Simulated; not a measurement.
# Ytterbium, beta-Sn type under PBE: structure, energy and stiffness, part 2 of 2

The plan for ytterbium in the beta-Sn type structure: relax it, solve it on a dense k-mesh, switch on spin-orbit coupling, then scale the cell to 7 volumes from 88 to 112 % of the relaxed one and try a fit of the equation of state. The k-meshes are 10×10×7 for the relaxation; 16×16×9 for the dense run; 10×10×5 for spin-orbit coupling; 11×11×6 for the volumes.

DFT, PBE, plane waves (420 eV) with PAW, scalar-relativistic.

**3. The energy on a finer k-mesh**

input.yaml reads:

```yaml
crystal:
  lattice:
    - [-2.0383382189, 2.4751223041, 1.8147828624]
    - [2.4751223041, -2.0383382189, 1.8147828624]
    - [4.2155488965, 4.2155488965, -1.0148120105]
  atoms:
    - { symbol: Yb, position: [0.0417154746, 0.9582845254, 0.0] }
    - { symbol: Yb, position: [0.7082845254, 0.2917154746, 0.5] }
hamiltonian:
  xc: pbe
  pseudopotentials:
    kind: paw
    paw:
      Yb: "pseudopotentials/Yb.paw"
basis:
  ecutwfc: 420
  fft_grid_basis: typed
kpoints:
  mp_grid: { grid: [16, 16, 9], shift: [0, 0, 0] }
magnetization:
  spin_polarized: false
scf:
  occupations: { method: fermi_dirac, width: 0.1 }
```

Launch:

```
dft run input.yaml --threads 1 --pin off --max-ram 3584MiB --backend cpu --events-out ev --progress --plain --runs-dir out
```

What it wrote, cut to the lines that bear on the results:

```text
Warning: 4 symmetry operations that the atoms keep within the bar at which the run's group was sought (crystal.symmetry.tolerance 1.0e-5, or twice it) were not taken beside the 4 unitary ones that the detection took (of a slab, those that keep its plane). If the more symmetric cell is [...]
band count auto-derived: 30 (N_el = 48.0; filled up to band 24; 29 by the electrons, moments and atoms)
[...]
Pseudopotentials: kind: paw
Pseudopotential: Yb, paw, valence charge 24, recommended cutoff 420 eV (normal), <dir>
Functional definition: PBE
[...]
Symmetry: 4 space group operations
Space group: C2/c (ITA 15), of the structure as read, at distance tolerance 4.1e-5 Å
k-points: 617 of 2304
[...]
SCF iter   1: F=—  HF=-27590.132829 eV  |F-HF|=—  |Δ(HF+E_count)|=         —  Δρ=2.23e-3  dr2=3.36e-3  ethr=1.77e-3  ⟨swp⟩=5.5  Hψ=70060  notcnv=0
[...]
SCF iter   7: F=-27590.117509 eV  HF=-27590.117509 eV  |F-HF|=5.60e-8  |Δ(HF+E_count)|=   1.54e-7  Δρ=8.81e-6  dr2=2.27e-8  ethr=2.08e-10  ⟨swp⟩=3.9  Hψ=58134  notcnv=0
[...]
SCF converged after 7 iterations
Free energy (F): -27590.117509 eV
[...]
E sigma→0 (E₀):  -27590.025735 eV
Entropy (-TS):   -0.183548 eV (-91.774 meV/atom)
Fermi energy:    10.789557 eV
[...]
```

Run time: 69 s. Hardware: 1 thread of Intel Xeon Platinum 8259CL at 2.50GHz (Skylake/Cascade Lake), shared host; peak memory 1.2 GiB.

**4. With spin-orbit coupling**

Changes to input.yaml since step 3:

```diff
@@ -11,3 +11,3 @@
   pseudopotentials:
-    kind: paw
+    kind: paw_fr
     paw:
@@ -18,5 +18,6 @@
 kpoints:
-  mp_grid: { grid: [16, 16, 9], shift: [0, 0, 0] }
+  mp_grid: { grid: [10, 10, 5], shift: [0, 0, 0] }
 magnetization:
-  spin_polarized: false
+  noncollinear: true
+  spin_orbit: true
 scf:
```

Launch:

```
dft run input.yaml --threads 1 --pin off --max-ram 3584MiB --backend cpu --events-out ev --progress --plain --runs-dir out
```

What it wrote, cut to the lines that bear on the results:

```text
Warning: 4 symmetry operations that the atoms keep within the bar at which the run's group was sought (crystal.symmetry.tolerance 1.0e-5, or twice it) were not taken beside the 4 unitary ones that the detection took (of a slab, those that keep its plane). If the more symmetric cell is [...]
band count auto-derived: 60 (N_el = 48.0; filled up to band 48; 58 by the electrons, moments and atoms)
[...]
Pseudopotentials: kind: paw_fr
Pseudopotential: Yb, paw_fr, valence charge 24, recommended cutoff 420 eV (normal), <dir>
[... 1 set-up line as earlier in the session ...]
[...]
SCF converged after 14 iterations
Magnetization: |M| = 0.0000 μB,  M = (+0.0000, +0.0000, +0.0000) μB
Absolute magnetization: 0.0000 μB (∫|m|)
  site 0: m = (+0.0000, +0.0000, +0.0000) μB, |m| = 0.0000 μB  (R = 1.52 Å)
  site 1: m = (+0.0000, +0.0000, +0.0000) μB, |m| = 0.0000 μB  (R = 1.52 Å)
Free energy (F): -27622.044798 eV
[...]
E sigma→0 (E₀):  -27621.916824 eV
Entropy (-TS):   -0.255948 eV (-127.974 meV/atom)
Fermi energy:    10.808559 eV
[...]
```

Run time: 2.3 min. Hardware: 1 thread of Intel Xeon Platinum 8259CL at 2.50GHz (Skylake/Cascade Lake), shared host; peak memory 1.1 GiB.

Side by side:

```tsv
	scalar-relativistic	with spin-orbit coupling
k-mesh	16×16×9	10×10×5
gap on the mesh	none (levels filled in part)	none (levels filled in part)
```

The meshes differ, so small differences between the columns need not come from spin-orbit coupling.

**5. The cell scaled to 88 % of its volume**

input.yaml reads:

```yaml
crystal:
  lattice:
    - [-1.9533068435, 2.3718700313, 1.7390773287]
    - [2.3718700313, -1.9533068435, 1.7390773287]
    - [4.0396929382, 4.0396929382, -0.9724780836]
  atoms:
    - { symbol: Yb, position: [0.0417154746, 0.9582845254, 0.0] }
    - { symbol: Yb, position: [0.7082845254, 0.2917154746, 0.5] }
hamiltonian:
  xc: pbe
  pseudopotentials:
    kind: paw
    paw:
      Yb: "pseudopotentials/Yb.paw"
basis:
  ecutwfc: 420
  fft_grid_basis: typed
kpoints:
  mp_grid: { grid: [11, 11, 6], shift: [0, 0, 0] }
magnetization:
  spin_polarized: false
scf:
  occupations: { method: fermi_dirac, width: 0.1 }
  lower_state_search: "off"
output:
  stress: true
```

Launch:

```
dft run input.yaml --threads 1 --pin off --max-ram 3584MiB --backend cpu --events-out ev --progress --plain --runs-dir out
```

What it wrote, cut to the lines that bear on the results:

```text
Warning: 4 symmetry operations that the atoms keep within the bar at which the run's group was sought (crystal.symmetry.tolerance 1.0e-5, or twice it) were not taken beside the 4 unitary ones that the detection took (of a slab, those that keep its plane). If the more symmetric cell is [...]
band count auto-derived: 30 (N_el = 48.0; filled up to band 24; 29 by the electrons, moments and atoms)
[...]
[... 3 set-up lines as earlier in the session ...]
[...]
SCF iter   8: F=-27590.047877 eV  HF=-27590.047877 eV  |F-HF|=1.56e-8  |Δ(HF+E_count)|=   3.96e-8  Δρ=2.26e-6  dr2=2.67e-9  ethr=4.10e-11  ⟨swp⟩=5.0  Hψ=26167  notcnv=0
[...]
SCF converged after 8 iterations
Free energy (F): -27590.047877 eV
[...]
E sigma→0 (E₀):  -27589.960805 eV
Entropy (-TS):   -0.174144 eV (-87.072 meV/atom)
Fermi energy:    12.447332 eV
[...]
--- Stress (GPa, compression-positive) ---
        2.899553       0.026372      -0.000800
        0.026372       2.899553      -0.000800
       -0.000800      -0.000800       2.916666
  P = ⅓ Tr σ = 2.9053 GPa (29.053 kbar)
```

Run time: 32 s. Hardware: 1 thread of Intel Xeon Platinum 8259CL at 2.50GHz (Skylake/Cascade Lake), shared host; peak memory 0.7 GiB.

**6. The cell scaled to 92 % of its volume**

Changes to input.yaml since step 5:

```diff
@@ -2,5 +2,5 @@
   lattice:
-    - [-1.9533068435, 2.3718700313, 1.7390773287]
-    - [2.3718700313, -1.9533068435, 1.7390773287]
-    - [4.0396929382, 4.0396929382, -0.9724780836]
+    - [-1.9824649758, 2.4072762965, 1.765037534]
+    - [2.4072762965, -1.9824649758, 1.765037534]
+    - [4.0999957531, 4.0999957531, -0.9869948221]
   atoms:
```

Launch:

```
dft run input.yaml --threads 1 --pin off --max-ram 3584MiB --backend cpu --events-out ev --progress --plain --runs-dir out
```

What it wrote, cut to the lines that bear on the results:

```text
Warning: 4 symmetry operations that the atoms keep within the bar at which the run's group was sought (crystal.symmetry.tolerance 1.0e-5, or twice it) were not taken beside the 4 unitary ones that the detection took (of a slab, those that keep its plane). If the more symmetric cell is [...]
band count auto-derived: 30 (N_el = 48.0; filled up to band 24; 29 by the electrons, moments and atoms)
[...]
[... 3 set-up lines as earlier in the session ...]
[...]
SCF iter   8: F=-27590.088828 eV  HF=-27590.088828 eV  |F-HF|=1.47e-9  |Δ(HF+E_count)|=   7.34e-8  Δρ=3.21e-6  dr2=3.14e-9  ethr=9.91e-11  ⟨swp⟩=5.5  Hψ=27621  notcnv=0
[...]
SCF converged after 8 iterations
Free energy (F): -27590.088828 eV
[...]
E sigma→0 (E₀):  -27590.000034 eV
Entropy (-TS):   -0.177588 eV (-88.794 meV/atom)
Fermi energy:    11.848866 eV
[...]
--- Stress (GPa, compression-positive) ---
        1.740192       0.017322       0.001062
        0.017322       1.740192       0.001062
        0.001062       0.001062       1.763472
  P = ⅓ Tr σ = 1.7480 GPa (17.480 kbar)
```

Wall time 33 s (1 thread of Intel Xeon Platinum 8259CL at 2.50GHz (Skylake/Cascade Lake), shared host); peak memory 0.72 GiB.

**7. The cell scaled to 96 % of its volume**

Changes to input.yaml since step 6:

```diff
@@ -2,5 +2,5 @@
   lattice:
-    - [-1.9824649758, 2.4072762965, 1.765037534]
-    - [2.4072762965, -1.9824649758, 1.765037534]
-    - [4.0999957531, 4.0999957531, -0.9869948221]
+    - [-2.0107897308, 2.4416706047, 1.790255763]
+    - [2.4416706047, -2.0107897308, 1.790255763]
+    - [4.1585750354, 4.1585750354, -1.0010966534]
   atoms:
```

Launch:

```
dft run input.yaml --threads 1 --pin off --max-ram 3584MiB --backend cpu --events-out ev --progress --plain --runs-dir out
```

What it wrote, cut to the lines that bear on the results:

```text
Warning: 4 symmetry operations that the atoms keep within the bar at which the run's group was sought (crystal.symmetry.tolerance 1.0e-5, or twice it) were not taken beside the 4 unitary ones that the detection took (of a slab, those that keep its plane). If the more symmetric cell is [...]
band count auto-derived: 30 (N_el = 48.0; filled up to band 24; 29 by the electrons, moments and atoms)
[...]
[... 3 set-up lines as earlier in the session ...]
[...]
SCF iter   7: F=-27590.111102 eV  HF=-27590.111102 eV  |F-HF|=8.75e-8  |Δ(HF+E_count)|=   1.85e-7  Δρ=1.08e-5  dr2=3.01e-8  ethr=2.08e-10  ⟨swp⟩=6.1  Hψ=31880  notcnv=0
[...]
SCF converged after 7 iterations
Free energy (F): -27590.111102 eV
[...]
E sigma→0 (E₀):  -27590.020798 eV
Entropy (-TS):   -0.180607 eV (-90.304 meV/atom)
Fermi energy:    11.297934 eV
[...]
--- Stress (GPa, compression-positive) ---
        0.783436       0.012096       0.002039
        0.012096       0.783436       0.002039
        0.002039       0.002039       0.809534
  P = ⅓ Tr σ = 0.7921 GPa (7.921 kbar)
```

Run time: 30 s. Hardware: 1 thread of Intel Xeon Platinum 8259CL at 2.50GHz (Skylake/Cascade Lake), shared host; peak memory 0.72 GiB.

**8. The cell scaled to 100 % of its volume**

Changes to input.yaml since step 7:

```diff
@@ -2,5 +2,5 @@
   lattice:
-    - [-2.0107897308, 2.4416706047, 1.790255763]
-    - [2.4416706047, -2.0107897308, 1.790255763]
-    - [4.1585750354, 4.1585750354, -1.0010966534]
+    - [-2.0383382189, 2.4751223041, 1.8147828624]
+    - [2.4751223041, -2.0383382189, 1.8147828624]
+    - [4.2155488965, 4.2155488965, -1.0148120105]
   atoms:
```

Launch:

```
dft run input.yaml --threads 1 --pin off --max-ram 3584MiB --backend cpu --events-out ev --progress --plain --runs-dir out
```

What it wrote, cut to the lines that bear on the results:

```text
Warning: 4 symmetry operations that the atoms keep within the bar at which the run's group was sought (crystal.symmetry.tolerance 1.0e-5, or twice it) were not taken beside the 4 unitary ones that the detection took (of a slab, those that keep its plane). If the more symmetric cell is [...]
band count auto-derived: 30 (N_el = 48.0; filled up to band 24; 29 by the electrons, moments and atoms)
[...]
[... 3 set-up lines as earlier in the session ...]
[...]
SCF iter   7: F=-27590.117895 eV  HF=-27590.117895 eV  |F-HF|=4.44e-8  |Δ(HF+E_count)|=   1.34e-7  Δρ=8.12e-6  dr2=2.02e-8  ethr=2.08e-10  ⟨swp⟩=5.9  Hψ=30335  notcnv=0
[...]
SCF converged after 7 iterations
Free energy (F): -27590.117895 eV
[...]
E sigma→0 (E₀):  -27590.026267 eV
Entropy (-TS):   -0.183256 eV (-91.628 meV/atom)
Fermi energy:    10.788642 eV
[...]
--- Stress (GPa, compression-positive) ---
       -0.009443       0.012717       0.001597
        0.012717      -0.009443       0.001597
        0.001597       0.001597       0.013855
  P = ⅓ Tr σ = -0.0017 GPa (-0.017 kbar)
```

It took 35 s on 1 thread of Intel Xeon Platinum 8259CL at 2.50GHz (Skylake/Cascade Lake), shared host; peak memory 0.73 GiB.

**9. The cell scaled to 104 % of its volume**

Changes to input.yaml since step 8:

```diff
@@ -2,5 +2,5 @@
   lattice:
-    - [-2.0383382189, 2.4751223041, 1.8147828624]
-    - [2.4751223041, -2.0383382189, 1.8147828624]
-    - [4.2155488965, 4.2155488965, -1.0148120105]
+    - [-2.0651615347, 2.507693438, 1.838664323]
+    - [2.507693438, -2.0651615347, 1.838664323]
+    - [4.2710230067, 4.2710230067, -1.0281663315]
   atoms:
```

Launch:

```
dft run input.yaml --threads 1 --pin off --max-ram 3584MiB --backend cpu --events-out ev --progress --plain --runs-dir out
```

What it wrote, cut to the lines that bear on the results:

```text
Warning: 4 symmetry operations that the atoms keep within the bar at which the run's group was sought (crystal.symmetry.tolerance 1.0e-5, or twice it) were not taken beside the 4 unitary ones that the detection took (of a slab, those that keep its plane). If the more symmetric cell is [...]
band count auto-derived: 30 (N_el = 48.0; filled up to band 24; 29 by the electrons, moments and atoms)
[...]
[... 3 set-up lines as earlier in the session ...]
[...]
SCF iter   8: F=-27590.111834 eV  HF=-27590.111834 eV  |F-HF|=6.45e-8  |Δ(HF+E_count)|=   8.86e-8  Δρ=6.37e-6  dr2=1.89e-8  ethr=1.83e-10  ⟨swp⟩=5.0  Hψ=26604  notcnv=0
[...]
SCF converged after 8 iterations
Free energy (F): -27590.111834 eV
[...]
E sigma→0 (E₀):  -27590.019101 eV
Entropy (-TS):   -0.185467 eV (-92.733 meV/atom)
Fermi energy:    10.316007 eV
[...]
--- Stress (GPa, compression-positive) ---
       -0.666771       0.018545      -0.000102
        0.018545      -0.666771      -0.000102
       -0.000102      -0.000102      -0.651223
  P = ⅓ Tr σ = -0.6616 GPa (-6.616 kbar)
```

It took 37 s on 1 thread of Intel Xeon Platinum 8259CL at 2.50GHz (Skylake/Cascade Lake), shared host; peak memory 0.74 GiB.

**10. The cell scaled to 108 % of its volume**

Changes to input.yaml since step 9:

```diff
@@ -2,5 +2,5 @@
   lattice:
-    - [-2.0651615347, 2.507693438, 1.838664323]
-    - [2.507693438, -2.0651615347, 1.838664323]
-    - [4.2710230067, 4.2710230067, -1.0281663315]
+    - [-2.0913055953, 2.539439763, 1.8619410259]
+    - [2.539439763, -2.0913055953, 1.8619410259]
+    - [4.325092329, 4.325092329, -1.041182477]
   atoms:
```

Launch:

```
dft run input.yaml --threads 1 --pin off --max-ram 3584MiB --backend cpu --events-out ev --progress --plain --runs-dir out
```

What it wrote, cut to the lines that bear on the results:

```text
Warning: 4 symmetry operations that the atoms keep within the bar at which the run's group was sought (crystal.symmetry.tolerance 1.0e-5, or twice it) were not taken beside the 4 unitary ones that the detection took (of a slab, those that keep its plane). If the more symmetric cell is [...]
band count auto-derived: 30 (N_el = 48.0; filled up to band 24; 29 by the electrons, moments and atoms)
[...]
[... 3 set-up lines as earlier in the session ...]
[...]
SCF iter   9: F=-27590.095066 eV  HF=-27590.095066 eV  |F-HF|=5.90e-9  |Δ(HF+E_count)|=   2.01e-8  Δρ=8.35e-7  dr2=7.18e-10  ethr=5.77e-11  ⟨swp⟩=5.0  Hψ=25673  notcnv=0
[...]
SCF converged after 9 iterations
Free energy (F): -27590.095066 eV
[...]
E sigma→0 (E₀):  -27590.001451 eV
Entropy (-TS):   -0.187230 eV (-93.615 meV/atom)
Fermi energy:    9.875967 eV
[...]
--- Stress (GPa, compression-positive) ---
       -1.214035       0.027123      -0.002460
        0.027123      -1.214035      -0.002460
       -0.002460      -0.002460      -1.208810
  P = ⅓ Tr σ = -1.2123 GPa (-12.123 kbar)
```

Run time: 41 s. Hardware: 1 thread of Intel Xeon Platinum 8259CL at 2.50GHz (Skylake/Cascade Lake), shared host; peak memory 0.76 GiB.

**11. The cell scaled to 112 % of its volume**

Changes to input.yaml since step 10:

```diff
@@ -2,5 +2,5 @@
   lattice:
-    - [-2.0913055953, 2.539439763, 1.8619410259]
-    - [2.539439763, -2.0913055953, 1.8619410259]
-    - [4.325092329, 4.325092329, -1.041182477]
+    - [-2.1168118359, 2.5704115931, 1.8846498619]
+    - [2.5704115931, -2.1168118359, 1.8846498619]
+    - [4.3778425562, 4.3778425562, -1.0538810758]
   atoms:
```

Launch:

```
dft run input.yaml --threads 1 --pin off --max-ram 3584MiB --backend cpu --events-out ev --progress --plain --runs-dir out
```

What it wrote, cut to the lines that bear on the results:

```text
Warning: 4 symmetry operations that the atoms keep within the bar at which the run's group was sought (crystal.symmetry.tolerance 1.0e-5, or twice it) were not taken beside the 4 unitary ones that the detection took (of a slab, those that keep its plane). If the more symmetric cell is [...]
band count auto-derived: 30 (N_el = 48.0; filled up to band 24; 29 by the electrons, moments and atoms)
[...]
[... 3 set-up lines as earlier in the session ...]
[...]
SCF iter   9: F=-27590.069364 eV  HF=-27590.069364 eV  |F-HF|=2.87e-9  |Δ(HF+E_count)|=   3.13e-8  Δρ=6.13e-7  dr2=2.65e-10  ethr=7.55e-11  ⟨swp⟩=5.2  Hψ=27095  notcnv=0
[...]
SCF converged after 9 iterations
Free energy (F): -27590.069364 eV
[...]
E sigma→0 (E₀):  -27589.975172 eV
Entropy (-TS):   -0.188385 eV (-94.193 meV/atom)
Fermi energy:    9.465020 eV
[...]
--- Stress (GPa, compression-positive) ---
       -1.670456       0.035478      -0.004756
        0.035478      -1.670456      -0.004756
       -0.004756      -0.004756      -1.675273
  P = ⅓ Tr σ = -1.6721 GPa (-16.721 kbar)
```

Run time: 44 s. Hardware: 1 thread of Intel Xeon Platinum 8259CL at 2.50GHz (Skylake/Cascade Lake), shared host; peak memory 0.77 GiB.

**12. The equation of state**

All volumes keep the relaxed shape and fractional coordinates.

```tsv
V (Å³/atom)	E − E₀ (meV/atom)	P from the stress (GPa)	P from the fit (GPa)
31.266	32.8	2.91	2.80
32.687	13.1	1.75	1.66
34.108	2.8	0.79	0.71
35.530	0.0	0.00	-0.07
36.951	3.6	-0.66	-0.72
38.372	12.4	-1.21	-1.25
39.793	25.6	-1.67	-1.70
```

A third-order Birch-Murnaghan fit gives V₀ = 35.391 Å³/atom, B₀ = 18.0 GPa and B₀′ = 3.7; it misses no point by more than 0.01 meV/atom.

The fit is made to E(σ → 0), while the stress belongs to the free energy F; that is one source of the offset between the two pressures.

**13. Results**

What follows sums up all 2 parts.

| quantity | value |
| --- | --- |
| space group (spins left aside) | P6_3/mmc (No. 194) |
| conventional cell | a = 3.684 Å, c = 6.047 Å (c/a = 1.641) |
| volume | 35.530 Å³/atom |
| shortest distance | 3.682 Å |
| gap on the mesh | none (levels filled in part) |
| relative to fcc | +12 meV/atom |
| V₀, B₀, B₀′ | 35.391 Å³/atom, 18.0 GPa, 3.7 |

**Reading.** The relaxation shrank the cell by 18.0 % in volume. What began as beta-Sn type has relaxed into hcp. What follows belongs to that structure, not to the type named at the start. The mesh has less symmetry than the lattice, which may have let the distortion in. Against the reference form of ytterbium (fcc, computed apart with the same settings) it stands 12 meV/atom higher. No gap shows: it is a metal or semimetal at this level. The total energy of the spin-orbit run lies -15.9 eV/atom from the scalar one, but the two kinds of run don't share a zero of energy: only differences within one kind count. The fitted modulus is 18.0 GPa, a soft solid; letting shape and positions relax at each volume could only lower it.
